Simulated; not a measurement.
# K2Li2C: from a guess to a relaxed structure, part 2 of 3

The task: take a trial cell of K2Li2C to zero force and stress.

DFT PBE, scalar-relativistic, plane waves, PAW. The steps go on from the part before.

**4. Rough relaxation on the coarse mesh**

Input file input.yaml:

```yaml
crystal:
  lattice:
    - [1.84346987, -6.96646138, 0.0]
    - [1.84346987, 6.96646138, 0.0]
    - [0.0, 0.0, 3.62639459]
  atoms:
    - { symbol: K, position: [0.648, 0.352, 0.5] }
    - { symbol: K, position: [0.352, 0.648, 0.5] }
    - { symbol: Li, position: [0.77999999, 0.22000001, 0.0] }
    - { symbol: Li, position: [0.22000001, 0.77999999, 0.0] }
    - { symbol: C, position: [0.0, 0.0, 0.0], spin: 1.0 }
basis:
  ecutwfc: 420
kpoints:
  mp_grid: { grid: [6, 6, 6] }
hamiltonian:
  xc: pbe
scf:
  occupations: { method: gaussian, width: 0.1 }
  lower_state_search: "off"
output:
  forces: true
  stress: true
  eigenvalues: true
  populations: true
magnetization:
  spin_polarized: true
relax:
  adjacent_minimum: "off"
  f_tol: 0.04
  max_steps: 70
  cell: { stress_tol: 0.4 }
```

On the command line:

```sh
$ dft run input.yaml --threads 1 --pin off --max-ram 2560MiB --backend cpu --events-out ev --progress --plain --runs-dir out
```

Standard output:

```text
Warning: RAYON_NUM_THREADS=1 ignored (pool sized by the plan → 1); use --threads N
Engine: dft, aarch64-unknown-linux-gnu
Pseudopotentials: kind: paw
Pseudopotential: K, paw, valence charge 9, recommended cutoff 420 eV (normal), K.paw
Pseudopotential: Li, paw, valence charge 3, recommended cutoff 420 eV (normal), Li.paw
Pseudopotential: C, paw, valence charge 4, recommended cutoff 420 eV (normal), C.paw
Functional definition: PBE
  parameter kappa = 0.804
  parameter beta = 0.06672455060314922
  exchange = pbe_x(kappa = kappa, mu = beta*pi^2/3)
  correlation = pbe_c(beta = beta)
Crystal: 5 atoms, lattice volume = 93.144 Å³
Basis set: ecut = 420 eV, 1805 PW (Γ), exchange–correlation on 100×100×50 points (8 copies of the dense FFT grid, shifted against one another)
Bands: 20, of which v1, the nominal top of the filled ones, is band 14 counted from 1 (13 counted from 0)
Symmetry: 8 space group operations
Space group: Cmmm (ITA 65), of the structure as read, at distance tolerance 4.5e-5 Å
Magnetic group: BNS 65.481 (UNI 579), of the structure as read, at distance tolerance 4.5e-5 Å
k-points: 52 of 216
Non-local potential: K, projectors of the file, l = 0: 3, l = 1: 2, l = 2: 2
Non-local potential: Li, projectors of the file, l = 0: 3, l = 1: 2, l = 2: 1
Non-local potential: C, projectors of the file, l = 0: 2, l = 1: 2, l = 2: 1
PAW form: soft (Blöchl's): semilocal exchange-correlation on the pseudo side does not see the compensation charge
PAW one-centre angular grid: K, 110 points (default); XC on 64 Gauss nodes
PAW one-centre angular grid: Li, 110 points (default); XC on 64 Gauss nodes
PAW one-centre angular grid: C, 110 points (default); XC on 64 Gauss nodes
Initial density: superposition of atomic densities (chi_scale 0.1, normalization cell, long waves kept (reshape's long-wave potential 0.25 eV rms))
Starting moments: Σ|m| = 1 μB on 1 of 5 sites
Initial wavefunctions: pseudopotential atomic-orbital guess
Functional: x = pbe(κ = 0.804, μ = 0.2195149727645171), c = pbe(β = 0.06672455060314922)
SCF iter   1: F=—  HF=-3733.056841 eV  |F-HF|=—  |Δ(HF+E_count)|=         —  Δρ=7.75e-2 (↑7.75e-2 ↓4.84e-2)  dr2=8.28e1  dr2_m=2.77e-1  M=0.149 μB ∫|m|=0.157 μB  β_m=0.30  ethr=3.10e-3  ⟨swp⟩=7.1  Hψ=11925  notcnv=0
preconditioner: auto → Kerker (q_TF=auto, 2.233 Å⁻¹)  [metal: Δε(μ)=0.025 eV  Ē_g=12.233 eV  σ=0.100 eV  W_gap=0.14  n_scr=18 (ndim 8)  ℏωp=17.2 eV  f_vac=0.000  D(μ)=3.94/eV (n_scr^D=32)]
spin=Collinear: Kerker preconditioning applied to the charge; magnetization (m = ρ↑ − ρ↓) channel mixes plain (no charge-response kernel on spin).
SCF iter   2: F=—  HF=-3726.200522 eV  |F-HF|=—  |Δ(HF+E_count)|=    6.86e0  Δρ=3.16e-2 (↑3.16e-2 ↓2.66e-2)  dr2=2.12e1  dr2_m=1.15e-2  M=0.706 μB ∫|m|=0.736 μB  β_m=0.30  ethr=3.10e-3  ⟨swp⟩=2.9  Hψ=4101  notcnv=0  defer=114
SCF iter   3: F=—  HF=-3725.408485 eV  |F-HF|=—  |Δ(HF+E_count)|=   7.92e-1  Δρ=4.00e-2 (↑4.00e-2 ↓2.66e-2)  dr2=8.78e0  dr2_m=6.29e-2  M=1.053 μB ∫|m|=1.086 μB  β_m=1.00  ethr=3.10e-3  ⟨swp⟩=2.8  Hψ=4048  notcnv=0  defer=98
SCF iter   4: F=—  HF=-3726.164438 eV  |F-HF|=—  |Δ(HF+E_count)|=   7.56e-1  Δρ=3.91e-2 (↑3.91e-2 ↓2.76e-2)  dr2=2.27e1  dr2_m=4.31e-2  M=0.752 μB ∫|m|=0.767 μB  β_m=0.30  ethr=3.10e-3  ⟨swp⟩=3.0  Hψ=4157  notcnv=0  defer=92
SCF iter   5: F=—  HF=-3724.612970 eV  |F-HF|=—  |Δ(HF+E_count)|=    1.55e0  Δρ=1.32e-2 (↑1.32e-2 ↓9.70e-3)  dr2=1.49e0  dr2_m=4.17e-3  M=0.875 μB ∫|m|=0.913 μB  β_m=0.30  ethr=3.10e-3  ⟨swp⟩=2.3  Hψ=3887  notcnv=0  defer=84
SCF iter   6: F=—  HF=-3724.543149 eV  |F-HF|=—  |Δ(HF+E_count)|=   6.98e-2  Δρ=6.58e-3 (↑6.58e-3 ↓3.62e-3)  dr2=2.27e-1  dr2_m=6.41e-3  M=1.041 μB ∫|m|=1.070 μB  β_m=1.00  ethr=3.10e-3  ⟨swp⟩=2.0  Hψ=3197  notcnv=0  defer=69
SCF iter   7: F=—  HF=-3724.553175 eV  |F-HF|=—  |Δ(HF+E_count)|=   1.00e-2  Δρ=3.60e-3 (↑3.60e-3 ↓2.91e-3)  dr2=5.03e-2  dr2_m=6.77e-3  M=1.267 μB ∫|m|=1.286 μB  β_m=1.00  ethr=8.11e-4  ⟨swp⟩=1.5  Hψ=2160  notcnv=0  defer=77
SCF iter   8: F=—  HF=-3724.577516 eV  |F-HF|=—  |Δ(HF+E_count)|=   2.43e-2  Δρ=4.85e-3 (↑4.85e-3 ↓2.78e-3)  dr2=6.80e-2  dr2_m=8.98e-3  M=1.531 μB ∫|m|=1.544 μB  β_m=1.00  ethr=1.80e-4  ⟨swp⟩=2.3  Hψ=2941  notcnv=0  defer=77
SCF iter   9: F=—  HF=-3724.596591 eV  |F-HF|=—  |Δ(HF+E_count)|=   1.91e-2  Δρ=3.45e-3 (↑3.45e-3 ↓1.89e-3)  dr2=1.88e-2  dr2_m=5.24e-3  M=1.720 μB ∫|m|=1.735 μB  β_m=1.00  ethr=1.80e-4  ⟨swp⟩=1.6  Hψ=2557  notcnv=0  defer=80
SCF iter  10: F=—  HF=-3724.607771 eV  |F-HF|=—  |Δ(HF+E_count)|=   1.12e-2  Δρ=2.01e-3 (↑2.01e-3 ↓1.38e-3)  dr2=1.33e-3  dr2_m=2.36e-3  M=1.829 μB ∫|m|=1.849 μB  β_m=1.00  ethr=6.72e-5  ⟨swp⟩=1.9  Hψ=2746  notcnv=0  defer=80
SCF iter  11: F=—  HF=-3724.613494 eV  |F-HF|=—  |Δ(HF+E_count)|=   5.72e-3  Δρ=1.51e-3 (↑1.03e-3 ↓1.51e-3)  dr2=2.48e-3  dr2_m=1.30e-3  M=1.897 μB ∫|m|=1.922 μB  β_m=1.00  ethr=4.75e-6  ⟨swp⟩=2.3  Hψ=2962  notcnv=0  defer=80
SCF iter  12: F=—  HF=-3724.617383 eV  |F-HF|=—  |Δ(HF+E_count)|=   3.89e-3  Δρ=1.49e-3 (↑1.27e-3 ↓1.49e-3)  dr2=1.80e-3  dr2_m=1.53e-3  M=1.954 μB ∫|m|=1.983 μB  β_m=1.00  ethr=4.75e-6  ⟨swp⟩=2.0  Hψ=2405  notcnv=0  defer=80
SCF iter  13: F=—  HF=-3724.621620 eV  |F-HF|=—  |Δ(HF+E_count)|=   4.24e-3  Δρ=1.61e-3 (↑1.61e-3 ↓1.52e-3)  dr2=6.99e-4  dr2_m=2.01e-3  M=2.013 μB ∫|m|=2.045 μB  β_m=1.00  ethr=4.75e-6  ⟨swp⟩=2.0  Hψ=2482  notcnv=0  defer=79
SCF iter  14: F=—  HF=-3724.627136 eV  |F-HF|=—  |Δ(HF+E_count)|=   5.52e-3  Δρ=2.24e-3 (↑2.24e-3 ↓1.40e-3)  dr2=8.55e-4  dr2_m=2.79e-3  M=2.082 μB ∫|m|=2.116 μB  β_m=1.00  ethr=2.50e-6  ⟨swp⟩=2.1  Hψ=2514  notcnv=0  defer=77
SCF iter  15: F=—  HF=-3724.633281 eV  |F-HF|=—  |Δ(HF+E_count)|=   6.15e-3  Δρ=1.84e-3 (↑1.84e-3 ↓1.40e-3)  dr2=1.02e-3  dr2_m=2.14e-3  M=2.143 μB ∫|m|=2.179 μB  β_m=0.30  ethr=2.50e-6  ⟨swp⟩=2.1  Hψ=2559  notcnv=0  defer=78
Mixer restart at iter 15: flushing history
spin-set hold released at iteration 15 (site moments' squared step at or under half its running peak, from the soft ceiling on): the magnetisation degrees of freedom join the quasi-Newton model from the next iteration; the mixer history was flushed
SCF iter  16: F=—  HF=-3724.635599 eV  |F-HF|=—  |Δ(HF+E_count)|=   2.32e-3  Δρ=1.72e-3 (↑1.72e-3 ↓1.33e-3)  dr2=1.03e-3  dr2_m=1.90e-3  M=2.158 μB ∫|m|=2.195 μB  β_m=0.33  ethr=2.50e-6  ⟨swp⟩=2.0  Hψ=2549  notcnv=0  defer=84
SCF iter  17: F=—  HF=-3724.640979 eV  |F-HF|=—  |Δ(HF+E_count)|=   5.38e-3  Δρ=9.97e-4 (↑9.55e-4 ↓9.97e-4)  dr2=1.73e-3  dr2_m=7.36e-4  M=2.209 μB ∫|m|=2.249 μB  β_m=0.82  ethr=2.50e-6  ⟨swp⟩=2.4  Hψ=2686  notcnv=0  defer=84
SCF iter  18: F=—  HF=-3724.642956 eV  |F-HF|=—  |Δ(HF+E_count)|=   1.98e-3  Δρ=8.42e-4 (↑8.42e-4 ↓4.51e-4)  dr2=9.88e-4  dr2_m=2.49e-4  M=2.250 μB ∫|m|=2.293 μB  β_m=0.91  ethr=2.50e-6  ⟨swp⟩=2.3  Hψ=2831  notcnv=0  defer=85
SCF iter  19: F=—  HF=-3724.643211 eV  |F-HF|=—  |Δ(HF+E_count)|=   2.55e-4  Δρ=2.62e-4 (↑2.62e-4 ↓2.60e-4)  dr2=3.50e-4  dr2_m=2.77e-5  M=2.265 μB ∫|m|=2.310 μB  β_m=0.85  ethr=2.50e-6  ⟨swp⟩=2.0  Hψ=2501  notcnv=0  defer=84
SCF iter  20: F=—  HF=-3724.643323 eV  |F-HF|=—  |Δ(HF+E_count)|=   1.13e-4  Δρ=1.43e-4 (↑1.43e-4 ↓8.78e-5)  dr2=3.50e-5  dr2_m=4.74e-6  M=2.276 μB ∫|m|=2.322 μB  β_m=0.93  ethr=1.25e-6  ⟨swp⟩=2.0  Hψ=2395  notcnv=0  defer=85
SCF iter  21: F=—  HF=-3724.643338 eV  |F-HF|=—  |Δ(HF+E_count)|=   1.43e-5  Δρ=3.03e-5 (↑2.76e-5 ↓3.03e-5)  dr2=1.09e-6  dr2_m=5.62e-7  M=2.282 μB ∫|m|=2.328 μB  β_m=0.96  ethr=1.25e-7  ⟨swp⟩=2.2  Hψ=2981  notcnv=0  defer=86
SCF iter  22: F=—  HF=-3724.643342 eV  |F-HF|=—  |Δ(HF+E_count)|=   4.66e-6  Δρ=2.38e-5 (↑2.38e-5 ↓9.30e-6)  dr2=2.89e-6  dr2_m=9.61e-8  M=2.280 μB ∫|m|=2.326 μB  β_m=0.96  ethr=3.90e-9  ⟨swp⟩=2.3  Hψ=3160  notcnv=0  defer=84
iter 23 did not close the SCF: its close was put off for a magnetic moment that had not settled (scf_convergence_deferred on its scf_iter line)
SCF iter  23: F=-3724.643342 eV  HF=-3724.643342 eV  |F-HF|=3.89e-8  |Δ(HF+E_count)|=   4.21e-8  Δρ=7.75e-6 (↑7.75e-6 ↓4.87e-6)  dr2=4.65e-8  dr2_m=2.90e-8  M=2.279 μB ∫|m|=2.325 μB  β_m=0.98  ethr=3.57e-10  ⟨swp⟩=6.5  Hψ=8884  notcnv=0
iter 24 did not close the SCF: its close was put off for a magnetic moment that had not settled (scf_convergence_deferred on its scf_iter line)
SCF iter  24: F=-3724.643343 eV  HF=-3724.643343 eV  |F-HF|=8.17e-9  |Δ(HF+E_count)|=   1.27e-7  Δρ=2.42e-6 (↑2.42e-6 ↓1.81e-6)  dr2=7.16e-9  dr2_m=2.92e-9  M=2.280 μB ∫|m|=2.326 μB  β_m=0.99  ethr=1.66e-10  ⟨swp⟩=2.0  Hψ=6886  notcnv=0
SCF iter  25: F=-3724.643343 eV  HF=-3724.643343 eV  |F-HF|=7.63e-9  |Δ(HF+E_count)|=   2.66e-8  Δρ=1.63e-6 (↑1.63e-6 ↓5.95e-7)  dr2=1.01e-8  dr2_m=6.20e-10  M=2.280 μB ∫|m|=2.326 μB  ethr=2.56e-11  ⟨swp⟩=1.9  Hψ=6383  notcnv=0
SCF 1 converged in 25 iterations: F = -3724.643343 eV  dr2 = 1.01e-8
relax step   1: F+E_penalty+E_count = -3724.64334255 eV  Δ(F+E_penalty+E_count) = +0.000e0 eV  max|allowed force component| = 4.421e0 eV/Å  Δτ_max = 0.0000 Å  P = +18.727 GPa  Ω = 93.144 Å³  (25 SCF iters, dr2 threshold 1.00e-7 eV, accepted)
[... from here on, the SCF cycles and remarks between the steps are left out ...]
relax step   2: F+E_penalty+E_count = -3727.15748091 eV  Δ(F+E_penalty+E_count) = -2.514e0 eV  max|allowed force component| = 3.170e0 eV/Å  Δτ_max = 0.1950 Å  P = +12.853 GPa  Ω = 98.844 Å³  energy of the carried Pulay correction = -1.758e-3 eV  (13 SCF iters, dr2 threshold 5.00e-7 eV, accepted)
relax step   3: F+E_penalty+E_count = -3729.05812945 eV  Δ(F+E_penalty+E_count) = -1.901e0 eV  max|allowed force component| = 1.877e0 eV/Å  Δτ_max = 0.1975 Å  P = +7.262 GPa  Ω = 105.329 Å³  energy of the carried Pulay correction = -3.636e-3 eV  (10 SCF iters, dr2 threshold 5.00e-7 eV, accepted)
relax step   4: F+E_penalty+E_count = -3730.24772627 eV  Δ(F+E_penalty+E_count) = -1.190e0 eV  max|allowed force component| = 9.013e-1 eV/Å  Δτ_max = 0.1951 Å  P = +3.539 GPa  Ω = 111.772 Å³  energy of the carried Pulay correction = -5.385e-3 eV  (10 SCF iters, dr2 threshold 5.00e-7 eV, accepted)
relax step   5: F+E_penalty+E_count = -3730.78538341 eV  Δ(F+E_penalty+E_count) = -5.377e-1 eV  max|allowed force component| = 6.104e-1 eV/Å  Δτ_max = 0.1949 Å  P = +1.784 GPa  Ω = 117.951 Å³  energy of the carried Pulay correction = -6.963e-3 eV  (9 SCF iters, dr2 threshold 5.00e-7 eV, accepted)
relax step   6: F+E_penalty+E_count = -3731.08534445 eV  Δ(F+E_penalty+E_count) = -3.000e-1 eV  max|allowed force component| = 4.517e-1 eV/Å  Δτ_max = 0.1875 Å  P = +1.017 GPa  Ω = 123.336 Å³  energy of the carried Pulay correction = -8.266e-3 eV  (10 SCF iters, dr2 threshold 5.00e-7 eV, accepted)
relax step   7: F+E_penalty+E_count = -3731.26221481 eV  Δ(F+E_penalty+E_count) = -1.769e-1 eV  max|allowed force component| = 2.315e-1 eV/Å  Δτ_max = 0.1568 Å  P = -0.126 GPa  Ω = 133.065 Å³  energy of the carried Pulay correction = -1.047e-2 eV  (9 SCF iters, dr2 threshold 5.00e-7 eV, accepted)
relax step   8: F+E_penalty+E_count = -3731.28579789 eV  Δ(F+E_penalty+E_count) = -2.358e-2 eV  max|allowed force component| = 4.174e-2 eV/Å  Δτ_max = 0.0382 Å  P = -0.149 GPa  Ω = 136.319 Å³  energy of the carried Pulay correction = -1.116e-2 eV  (8 SCF iters, dr2 threshold 5.00e-7 eV, accepted)
relax step   9: F+E_penalty+E_count = -3731.29318031 eV  Δ(F+E_penalty+E_count) = -7.382e-3 eV  max|allowed force component| = 1.714e-2 eV/Å  Δτ_max = 0.0356 Å  P = -0.004 GPa  Ω = 135.718 Å³  energy of the carried Pulay correction = -1.104e-2 eV  (8 SCF iters, dr2 threshold 5.00e-7 eV, accepted)
relax step  10: F+E_penalty+E_count = -3731.38769737 eV  Δ(F+E_penalty+E_count) = -9.452e-2 eV  max|allowed force component| = 1.644e-2 eV/Å  Δτ_max = 0.0000 Å  P = +0.695 GPa  Ω = 135.718 Å³  stress off target by 1.09e0 GPa  SCF on the basis re-selected at this cell (its energy is not comparable with the rows above)  (8 SCF iters)
relax step  11: F+E_penalty+E_count = -3731.41076746 eV  Δ(F+E_penalty+E_count) = -2.307e-2 eV  max|allowed force component| = 3.108e-2 eV/Å  Δτ_max = 0.0093 Å  P = +0.173 GPa  Ω = 142.566 Å³  energy of the carried Pulay correction = -1.766e-3 eV  (7 SCF iters, dr2 threshold 5.00e-7 eV, accepted)
relax step  12: F+E_penalty+E_count = -3731.41372260 eV  Δ(F+E_penalty+E_count) = -2.955e-3 eV  max|allowed force component| = 2.526e-2 eV/Å  Δτ_max = 0.0169 Å  P = +0.066 GPa  Ω = 145.422 Å³  energy of the carried Pulay correction = -2.664e-3 eV  (9 SCF iters, accepted)
relax step  13: F+E_penalty+E_count = -3731.41667999 eV  Δ(F+E_penalty+E_count) = -2.957e-3 eV  max|allowed force component| = 2.520e-2 eV/Å  Δτ_max = 0.0000 Å  P = +0.069 GPa  Ω = 145.422 Å³  stress off target by 1.39e-1 GPa  SCF on the basis re-selected at this cell (its energy is not comparable with the rows above)  (5 SCF iters)
basis re-selected at this cell: Δ(F+E_penalty+E_count) = -2.957e-3 eV, ΔP = +0.002 GPa vs the last step (what re-selecting the basis moved, of the pressure what is left beyond the Pulay correction that the steps carried, after the strain that the cell walked since its last selection, with what the two solves' SCF thresholds leave and, on support functions, any second-order correction that the steps lacked; it is no measure of the basis error at this ecutwfc). The dense FFT grid was sized anew with the basis: this SCF ran on 50×50×32 points, the steps before it on 50×50×30, so part of this shift can come from that change (see relax.cell in the input reference). This SCF's stress stands 1.39e-1 GPa from its target on what of the cell is left free (relax.cell.stress_tol is 4.00e-1 GPa) and its largest allowed force component is 2.52e-2 eV/Å (relax.f_tol is 4.00e-2 eV/Å): within both
SCF converged after 5 iterations
Magnetization: 1.7366 μB (14.8683 up, 13.1317 down)
Absolute magnetization: 1.7890 μB (∫|ρ↑−ρ↓|, with the PAW one-centre terms)
Spin contamination: 0.0664 ħ² per cell (⟨S²⟩ above its minimum at these occupations)
Per-site moments (μB) at R_I (Å): [(0.011052243078880707, 1.2465240491158698), (0.01105224307888061, 1.2465240491158698), (0.017069891552943223, 0.8486593678577037), (0.01706989155294332, 0.8486593678577037), (0.822764793787117, 0.8486593678577037)]
Free energy (F): -3731.416680 eV
Harris-Foulkes:  -3731.416680 eV  (|F-HF|=4.52e-10)
Internal energy: -3731.405494 eV  (E = F + TS)
E sigma→0 (E₀):  -3731.411087 eV
Entropy (-TS):   -0.011186 eV (-2.237 meV/atom)
Fermi energy:    2.669443 eV
--- Per-component energies (eV) ---
  E_band       = -437.460464
  E_kinetic    = 629.988647
  E_local      = -1756.044682  (includes V_loc(G=0)·N_el)
  E_nonlocal   = -12.976383
  E_hartree    = 600.254804
  E_xc         = -335.163647
  E_vxc        = -410.682754  (∫ρ·V_xc dr)
  E_paw        = -1703.785487  (= ΣΔE_a)
  E_vpaw       = -88.254761  (= ΣTr[D̂ρ^β])
  E_aug_tail   = 0.000022  (compensation charges beyond the density's cutoff)
  E_ewald      = -1153.678767
  E_smearing   = -0.011186  (= −TS)
  E_closure    = -0.000000  (closes the sum)
  Σ components = -3731.416680   (vs F -3731.416680, Δ=0.00e0)
--- Forces (eV/Å), atoms counted from 1 ---
  atom   1  K      0.00000000    -0.02274872     0.00000000
  atom   2  K      0.00000000     0.02274872     0.00000000
  atom   3  Li     0.00000000     0.02519609     0.00000000
  atom   4  Li    -0.00000000    -0.02519609     0.00000000
  atom   5  C      0.00000000     0.00000000     0.00000000
  max |Σ_I F_I| component: 3.47e-18 eV/Å
--- Stress (GPa, compression-positive) ---
        0.043489       0.000000       0.000000
        0.000000       0.139034       0.000000
        0.000000       0.000000       0.023404
  P = ⅓ Tr σ = 0.0686 GPa (0.686 kbar)
--- Band table (eV; the first three rows and the last of 104) ---
  k-point 0 ↑: bands = ["-43.6492", "-43.6484", "-28.8542", "-28.7448", "-12.7567", "-12.2949", "-12.2876", "-12.2037", "-12.1803", "-12.0104", "-6.1828", "0.7665", "1.1075", "2.1385", "2.2205", "5.3447", "5.4022", "5.8061", "6.0143", "6.2735"]
  k-point 1 ↑: bands = ["-43.6492", "-43.6484", "-28.8538", "-28.7444", "-12.7545", "-12.3018", "-12.2934", "-12.2026", "-12.1904", "-12.0097", "-6.1526", "0.8142", "1.2039", "1.9641", "2.2047", "4.7418", "5.1863", "5.9636", "6.2524", "6.4754"]
  k-point 2 ↑: bands = ["-43.6492", "-43.6484", "-28.8530", "-28.7437", "-12.7503", "-12.3300", "-12.2905", "-12.2105", "-12.2003", "-12.0084", "-6.0911", "0.7990", "1.4202", "1.9089", "2.1722", "3.8060", "4.7074", "6.1884", "6.2715", "6.7091"]
  k-point 51 ↓: bands = ["-43.6369", "-43.6362", "-28.8411", "-28.7356", "-12.7065", "-12.3270", "-12.2937", "-12.2218", "-12.1859", "-12.0405", "-4.4052", "1.8984", "1.9224", "2.5065", "3.0527", "3.6814", "6.0430", "6.1411", "7.0801", "7.1805"]
--- Relaxed structure (11 steps of the walk, 11 accepted, 2 SCFs on fresh bases) ---
  F+E_penalty+E_count = -3731.41667999 eV   max|allowed force component| = 2.520e-2 eV/Å   (the final SCF, on the basis selected at the relaxed cell)
  cell:  # Å, volume = 145.4224 Å³
    - [2.2498801803165716, -6.97552569654007, -5.0966479869831613e-17]
    - [2.2498801803165716, 6.97552569654007, -5.0966479869831626e-17]
    - [-1.002590657320053e-16, -1.6189871981063477e-33, 4.633028482698115]
  atoms:
    - { symbol: K, position: [0.6083028224024758, 0.39169717759752437, 0.49999999999999994] }
    - { symbol: K, position: [0.39169717759752437, 0.6083028224024758, 0.49999999999999994] }
    - { symbol: Li, position: [0.8525303946402296, 0.14746960535977038, 0.0] }
    - { symbol: Li, position: [0.14746960535977038, 0.8525303946402296, 3.0814879110195774e-33] }
    - { symbol: C, position: [-3.9841713176380174e-19, 3.984171317638004e-19, 4.073319841784662e-52] }
--- Löwdin populations: 5 sites ---
  site symbol       q [e]    m [muB]
     0      K      8.5455    -0.0227
     1      K      8.5455    -0.0227
     2     Li      2.6470     0.0119
     3     Li      2.6470     0.0119
     4      C      5.2381     1.6636
  spilling = 0.013464 (of n_electrons = 28.000000)
```

It took 3.2 min on 1 thread of Arm Neoverse V2, shared host; peak memory 0.56 GiB.

Step by step:

| step | energy from step 1 (eV/cell) | largest force component (eV/Å) | pressure (GPa) | volume (Å³) |
| --- | --- | --- | --- | --- |
| 1 | 0.0000 | 4.4211 | 18.73 | 93.14 |
| 2 | -2.5141 | 3.1697 | 12.85 | 98.84 |
| 3 | -4.4148 | 1.8771 | 7.26 | 105.33 |
| 4 | -5.6044 | 0.9013 | 3.54 | 111.77 |
| 5 | -6.1420 | 0.6104 | 1.78 | 117.95 |
| 6 | -6.4420 | 0.4517 | 1.02 | 123.34 |
| 7 | -6.6189 | 0.2315 | -0.13 | 133.06 |
| 8 | -6.6425 | 0.0417 | -0.15 | 136.32 |
| 9 | -6.6498 | 0.0171 | 0.00 | 135.72 |
| 10 | -6.7444 | 0.0164 | 0.70 | 135.72 |
| 11 | -6.7674 | 0.0311 | 0.17 | 142.57 |
| 12 | -6.7704 | 0.0253 | 0.07 | 145.42 |
| 13 | -6.7733 | 0.0252 | 0.07 | 145.42 |

Step 1 is the start. Steps 10, 13 each repeat the geometry before them on a plane-wave basis chosen anew, so the energy can jump there without any move.

Lengths and angles in the start's conventional setting:

|  | before | after | change |
| --- | --- | --- | --- |
| a (Å) | 3.687 | 4.500 | +22.0 % |
| b (Å) | 13.933 | 13.951 | +0.1 % |
| c (Å) | 3.626 | 4.633 | +27.8 % |
| volume (Å³/atom) | 18.63 | 29.08 | +56.1 % |
| shortest distance (Å) | 2.024 | 2.057 | +1.6 % |
| space group (0.01 Å) | Cmmm | Cmmm | same |

Forces and stress were held to the start's 8 operations: a distortion of lower symmetry was not tested.

Per atom:

```csv
atom,moment in the atom's sphere (μB),Löwdin electrons
K1,0.01,8.55
K2,0.01,8.55
Li3,0.02,2.65
Li4,0.02,2.65
C5,0.82,5.24
```

The Löwdin counts miss 0.38 of the 28 electrons, which the atomic orbitals do not span, so they are no charges.

(Part 2 of 3 ends here.)
